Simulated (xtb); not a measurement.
# GFN1-xTB run of [CH4B5N]2− ([closo-1-(CN)B5H4]2-)

Wanted: a geometry optimisation of [CH4B5N]2− ([closo-1-(CN)B5H4]2-). 

Program for the calculation: xtb 6.7.1.

4 further runs of the same task are left out: 4 set aside as unsound or not needed.

### Step 1. The system as given

The species is [CH4B5N]2− (11 atoms), meant as a singlet with charge -2. All atoms were displaced at random from a relaxed shape. The run starts from this shape.

Bond lengths: B1–B3 1.570 Å, B2–B3 1.766 Å, B1–B4 1.658 Å, B2–B4 1.639 Å, B3–B5 1.719 Å, B4–B5 1.670 Å, B3–C8 1.484 Å, C8–N9 1.082 Å, B2–H7 1.119 Å, B4–H10 1.329 Å, B5–H11 1.221 Å. Some angles: B1–B3–B2 65.5°, B1–B3–B5 67.2°, B1–B3–C8 145.4°, B2–B3–B5 67.5°, B2–B3–C8 145.2°, B5–B3–C8 129.4°, B3–B1–B4 105.0°, B3–B2–B4 97.5°, B1–B4–B2 66.7°, B1–B4–B5 66.4°. A long bond or contact: B1–H6 1.440 Å.

### Step 2. A geometry optimisation at GFN1-xTB

Input file input.xyz:

```xyz
11
[closo-1-(CN)B5H4]2-
B     -0.04251     0.43492     0.96534
B      0.42952    -1.11695     0.15469
B      0.65102     0.53150    -0.43970
B     -1.03029    -0.89351     0.86602
B     -0.98465     0.01091    -0.53737
H      0.01222     1.31502     2.10425
H      1.16074    -1.93400    -0.06826
C      1.41890     1.40097    -1.36482
N      2.08711     1.94375    -2.02106
H     -1.78248    -1.67084     1.63819
H     -1.88912     0.05780    -1.35688
```

Started as:

```
$ xtb input.xyz -o normal --chrg -2 --gfn 1 > input.out 2> xtb.err
```

What it wrote:

```text
* xtb version 6.7.1
[...]
          :  # basis functions                  36          :
[...]
          :  # electrons                        30          :
[...]
          :  Hamiltonian                  GFN1-xTB          :
[...]
          :  net charge                         -2          :
          :  unpaired electrons                  0          :
[...]
   *** convergence criteria satisfied after 13 iterations ***
[...]
   *** GEOMETRY OPTIMIZATION CONVERGED AFTER 12 ITERATIONS ***
[...]
   *** convergence criteria satisfied after 3 iterations ***
[...]
         ::                     SUMMARY                     ::
         :::::::::::::::::::::::::::::::::::::::::::::::::::::
         :: total energy             -14.701619398987 Eh    ::
         :: gradient norm              0.000230476147 Eh/a0 ::
         :: HOMO-LUMO gap              3.498996147758 eV    ::
         ::.................................................::
         :: SCC energy               -14.923815286053 Eh    ::
         :: -> electrostatic           0.401099005063 Eh    ::
         :: repulsion energy           0.226242346917 Eh    ::
         :: dispersion energy         -0.004046459851 Eh    ::
         :: halogen bond corr.         0.000000000000 Eh    ::
         :: add. restraining           0.000000000000 Eh    ::
         :: total charge              -2.000000000000 e     ::
         :::::::::::::::::::::::::::::::::::::::::::::::::::::
[...]
        15        2.0000            0.0075538               0.2055 (HOMO)
        16                          0.1361395               3.7045 (LUMO)
[...]
     #   Z sym  total        # sym  WBO       # sym  WBO       # sym  WBO
 ---------------------------------------------------------------------------
     1   5 B    3.572 --     4 B    0.933     6 H    0.908     3 B    0.865
                             2 B    0.357     5 B    0.357
     2   5 B    3.572 --     4 B    0.934     7 H    0.908     3 B    0.864
                             5 B    0.357     1 B    0.357
     3   5 B    3.875 --     8 C    1.140     1 B    0.865     5 B    0.864
                             2 B    0.864
     4   5 B    3.883 --    10 H    0.939     2 B    0.934     5 B    0.934
                             1 B    0.933
     5   5 B    3.572 --     4 B    0.934    11 H    0.908     3 B    0.864
                             2 B    0.357     1 B    0.357
     6   1 H    0.967 --     1 B    0.908
     7   1 H    0.967 --     2 B    0.908
     8   6 C    3.887 --     9 N    2.610     3 B    1.140
[...]
          | TOTAL ENERGY              -14.701619398987 Eh   |
          | GRADIENT NORM               0.000230476147 Eh/α |
          | HOMO-LUMO GAP               3.498996147758 eV   |
           -------------------------------------------------
[...]
```

Standard error:

```text
normal termination of xtb
```

It also wrote xtbopt.xyz:

```text
11
 energy: -14.701619398987 gnorm: 0.000230476147 xtb: 6.7.1
B           -0.11169996016090        0.50136339164439        1.07928498948994
B            0.47001125278080       -1.09146069105131        0.09805476948911
B            0.53288835711186        0.49826756595298       -0.48809784668202
B           -0.99040129929305       -0.91523516647284        0.90100443035857
B           -1.06792374484023       -0.05759669640828       -0.53684832827476
H            0.03401734833518        1.28206331572878        1.99622693466286
H            1.24054623695309       -2.01832133678517       -0.03745472529744
C            1.44156502777932        1.34347922643703       -1.31896937894554
N            2.15520398757303        2.01061571295750       -1.97293031893931
H           -1.72686786212292       -1.59733036646405        1.57317448064958
H           -1.94687934411619        0.12372504446097       -1.35304500651103
```

It took 0.098 s on 1 thread of Intel Xeon 6975P-C (Granite Rapids), shared host.

Step by step:

```csv
step,energy from the first frame kept (eV)
0,0.0000
1,-1.2005
2,-1.4293
3,-1.4533
4,-1.4395
5,-1.4741
6,-1.4769
7,-1.4787
8,-1.4807
9,-1.4811
10,-1.4812
11,-1.4812
```

After the run. Bond lengths: B1–B3 1.695 Å, B2–B3 1.696 Å, B1–B4 1.676 Å, B2–B4 1.676 Å, B3–B5 1.695 Å, B4–B5 1.676 Å, B3–C8 1.493 Å, C8–N9 1.176 Å, B1–H6 1.213 Å, B2–H7 1.213 Å, B4–H10 1.208 Å, B5–H11 1.213 Å. Some angles: B1–B3–B2 70.6°, B1–B3–B5 70.6°, B1–B3–C8 138.2°, B2–B3–B5 70.6°, B2–B3–C8 138.2°, B5–B3–C8 138.1°, B3–B1–B4 95.7°, B3–B2–B4 95.7°, B1–B4–B2 71.5°, B1–B4–B5 71.5°.

### Step 3. What came out

Level: GFN1-xTB.

| quantity | value |
| --- | --- |
| total energy at the end | -14.70162 Eh |
| HOMO energy | 0.21 eV |
| LUMO energy | 3.70 eV |
| HOMO–LUMO gap | 3.50 eV |
| dispersion energy | -10.62 kJ/mol |

In words: At the final geometry: Bond lengths: B1–B3 1.695 Å, B2–B3 1.696 Å, B1–B4 1.676 Å, B2–B4 1.676 Å, B3–B5 1.695 Å, B4–B5 1.676 Å, B3–C8 1.493 Å, C8–N9 1.176 Å, B1–H6 1.213 Å, B2–H7 1.213 Å, B4–H10 1.208 Å, B5–H11 1.213 Å. Some angles: B1–B3–B2 70.6°, B1–B3–B5 70.6°, B1–B3–C8 138.2°, B2–B3–B5 70.6°, B2–B3–C8 138.2°, B5–B3–C8 138.1°, B3–B1–B4 95.7°, B3–B2–B4 95.7°, B1–B4–B2 71.5°, B1–B4–B5 71.5°. The optimisation took 12 steps and changed the energy by -1.481 eV. The HOMO lies at positive energy, 0.21 eV: the electron is unbound at this level or held by a compact basis; values depend on the basis.
